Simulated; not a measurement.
# SiH2OF2 (SMILES O[SiH](F)F) at BHLYP/6-311+G(d,p)

Aim: the vertical ionisation energy of SiH2OF2 at BHLYP/6-311+G**, from 2 runs. 

The results are computed with an electronic-structure code.

50 further runs of the same task are left out: 50 set aside as unsound or not needed.

## 1. The system as given

The species is SiH2OF2 (6 atoms), meant as a singlet with charge 0. As SMILES, `O[SiH](F)F`. Geometry: relaxed at PBE0-D4/def2-TZVP. This is one conformer, not always the lowest.

Bond lengths: O1–Si2 1.614 Å, Si2–F3 1.584 Å, Si2–F4 1.584 Å, O1–H5 0.958 Å, Si2–H6 1.463 Å. Angles: O1–Si2–F3 111.2°, O1–Si2–F4 111.2°, F3–Si2–F4 105.5°, O1–Si2–H6 108.6°, F3–Si2–H6 110.2°, F4–Si2–H6 110.2°, Si2–O1–H5 120.9°.

## 2. The energy at BHLYP/6-311+G(d,p)

in.yaml

```yaml
crystal:
  periodic: [false, false, false]
  atoms:
    - symbol: O
      position_ang: [0.027700, 1.137900, -0.556400]
    - symbol: Si
      position_ang: [0.121400, -0.236200, 0.285200]
    - symbol: F
      position_ang: [0.731800, -1.405100, -0.592400]
    - symbol: F
      position_ang: [-1.315500, -0.739700, 0.722100]
    - symbol: H
      position_ang: [-0.477400, 1.183000, -1.369500]
    - symbol: H
      position_ang: [0.954100, -0.003800, 1.464900]
basis:
  gaussian:
    orbitals: 6-311+G_st__st_-spherical.json
hamiltonian:
  xc: {name: BHLYP}
accuracy: high
output: {orbitals: {seedname: orbitals}}
```

The basis set 6-311+G** is read from a file made from the Basis Set Exchange's data (not shown).

Command:

```sh
$ dft run in.yaml --threads 1 --pin off --max-ram 3480MiB --events-out events.jsonl --progress --plain --runs-dir runs
```

The program printed:

```text
Warning: RAYON_NUM_THREADS=1 ignored (pool sized by the plan → 1); use --threads N
Functional definition: BHLYP
  name "BHLYP"
  parameter a = 0.5
  exchange = (1 - a)*b88_x + a*exact_x
  correlation = lyp_c
1985 factors; integrals over basis functions are off by at most 7.6e-9 eV
mean field evaluation 1: about -15389.7880 eV, gradient 6.1e1 eV
mean field evaluation 2: about -15388.1079 eV, gradient 7.0e1 eV
mean field evaluation 4: about -15395.1012 eV, gradient 2.1e0 eV
mean field evaluation 8: about -15395.3815 eV, gradient 1.0e-1 eV
mean field evaluation 16: about -15395.3816 eV, gradient 9.9e-6 eV
mean field -15395.38155380 eV, -565.7698367377 hartree, gradient 5.0e-8 eV, S^2 0.000000; 0 other end points of the search recorded, 0 dependent functions left out
reference -15395.38158355 eV, -565.7698378309 hartree; 21, 21 occupied and 87, 87 virtual orbitals, 1985 factors
Total energy: -15395.38158355 eV, -565.7698378309 hartree
```

Run time: 8.1 s. Hardware: 1 thread of Arm Neoverse V2, shared host; peak memory 0.34 GiB.

## 3. The doublet cation at the same level

job.yaml

```yaml
crystal:
  periodic: [false, false, false]
  atoms:
    - symbol: O
      position_ang: [0.027700, 1.137900, -0.556400]
    - symbol: Si
      position_ang: [0.121400, -0.236200, 0.285200]
    - symbol: F
      position_ang: [0.731800, -1.405100, -0.592400]
    - symbol: F
      position_ang: [-1.315500, -0.739700, 0.722100]
    - symbol: H
      position_ang: [-0.477400, 1.183000, -1.369500]
    - symbol: H
      position_ang: [0.954100, -0.003800, 1.464900]
basis:
  gaussian: {orbitals: 6-311+G_st__st_-spherical.json}
total_charge: 1
magnetization: {spin_polarized: true, initial_magnetization: 1}
hamiltonian: {xc: {name: BHLYP}}
accuracy: high
output: {orbitals: {seedname: orbitals}}
```

The basis set 6-311+G** is read from a file made from the Basis Set Exchange's data (not shown).

Command:

```sh
$ dft run job.yaml --threads 1 --pin off --max-ram 3480MiB --events-out events.jsonl --progress --plain --runs-dir runs
```

The program printed:

```text
Warning: RAYON_NUM_THREADS=1 ignored (pool sized by the plan → 1); use --threads N
[... 5 set-up lines as earlier in the session ...]
1985 factors; integrals over basis functions are off by at most 7.6e-9 eV
mean field evaluation 1: about -15367.0667 eV, gradient 6.8e1 eV
mean field evaluation 2: about -15351.2154 eV, gradient 9.5e1 eV
mean field evaluation 4: about -15380.9669 eV, gradient 6.0e0 eV
mean field evaluation 8: about -15381.1935 eV, gradient 5.5e-1 eV
mean field evaluation 16: about -15381.8302 eV, gradient 1.4e0 eV
mean field evaluation 32: about -15381.8056 eV, gradient 1.3e0 eV
mean field -15382.03596804 eV, -565.2793955071 hartree, gradient 2.9e-8 eV, S^2 0.754907; 4 other end points of the search recorded, 0 dependent functions left out
reference -15382.03599911 eV, -565.2793966487 hartree; 21, 20 occupied and 87, 88 virtual orbitals, 1985 factors
Total energy: -15382.03599911 eV, -565.2793966487 hartree
```

Wall time 18 s (1 thread of Arm Neoverse V2, shared host); peak memory 0.45 GiB.

## 4. What came out

At BHLYP/6-311+G**:

| quantity | value |
| --- | --- |
| singlet SiH2OF2: total energy | -565.76984 Eh |
| singlet SiH2OF2: HOMO energy | -12.27 eV |
| singlet SiH2OF2: LUMO energy | 0.25 eV |
| singlet SiH2OF2: HOMO–LUMO gap | 12.51 eV |
| doublet cation: total energy | -565.27940 Eh |
| doublet cation: HOMO energy (highest over α and β) | -18.74 eV |
| doublet cation: LUMO energy (lowest over α and β) | -14.58 eV |
| doublet cation: ⟨S²⟩ | 0.755 |
| vertical ionisation energy (to the doublet cation) | 13.346 eV |

In words: Removing an electron at fixed nuclei costs 13.35 eV (1288 kJ/mol). The negative HOMO energy of the first species, 12.27 eV, lies 1.08 eV below that difference.
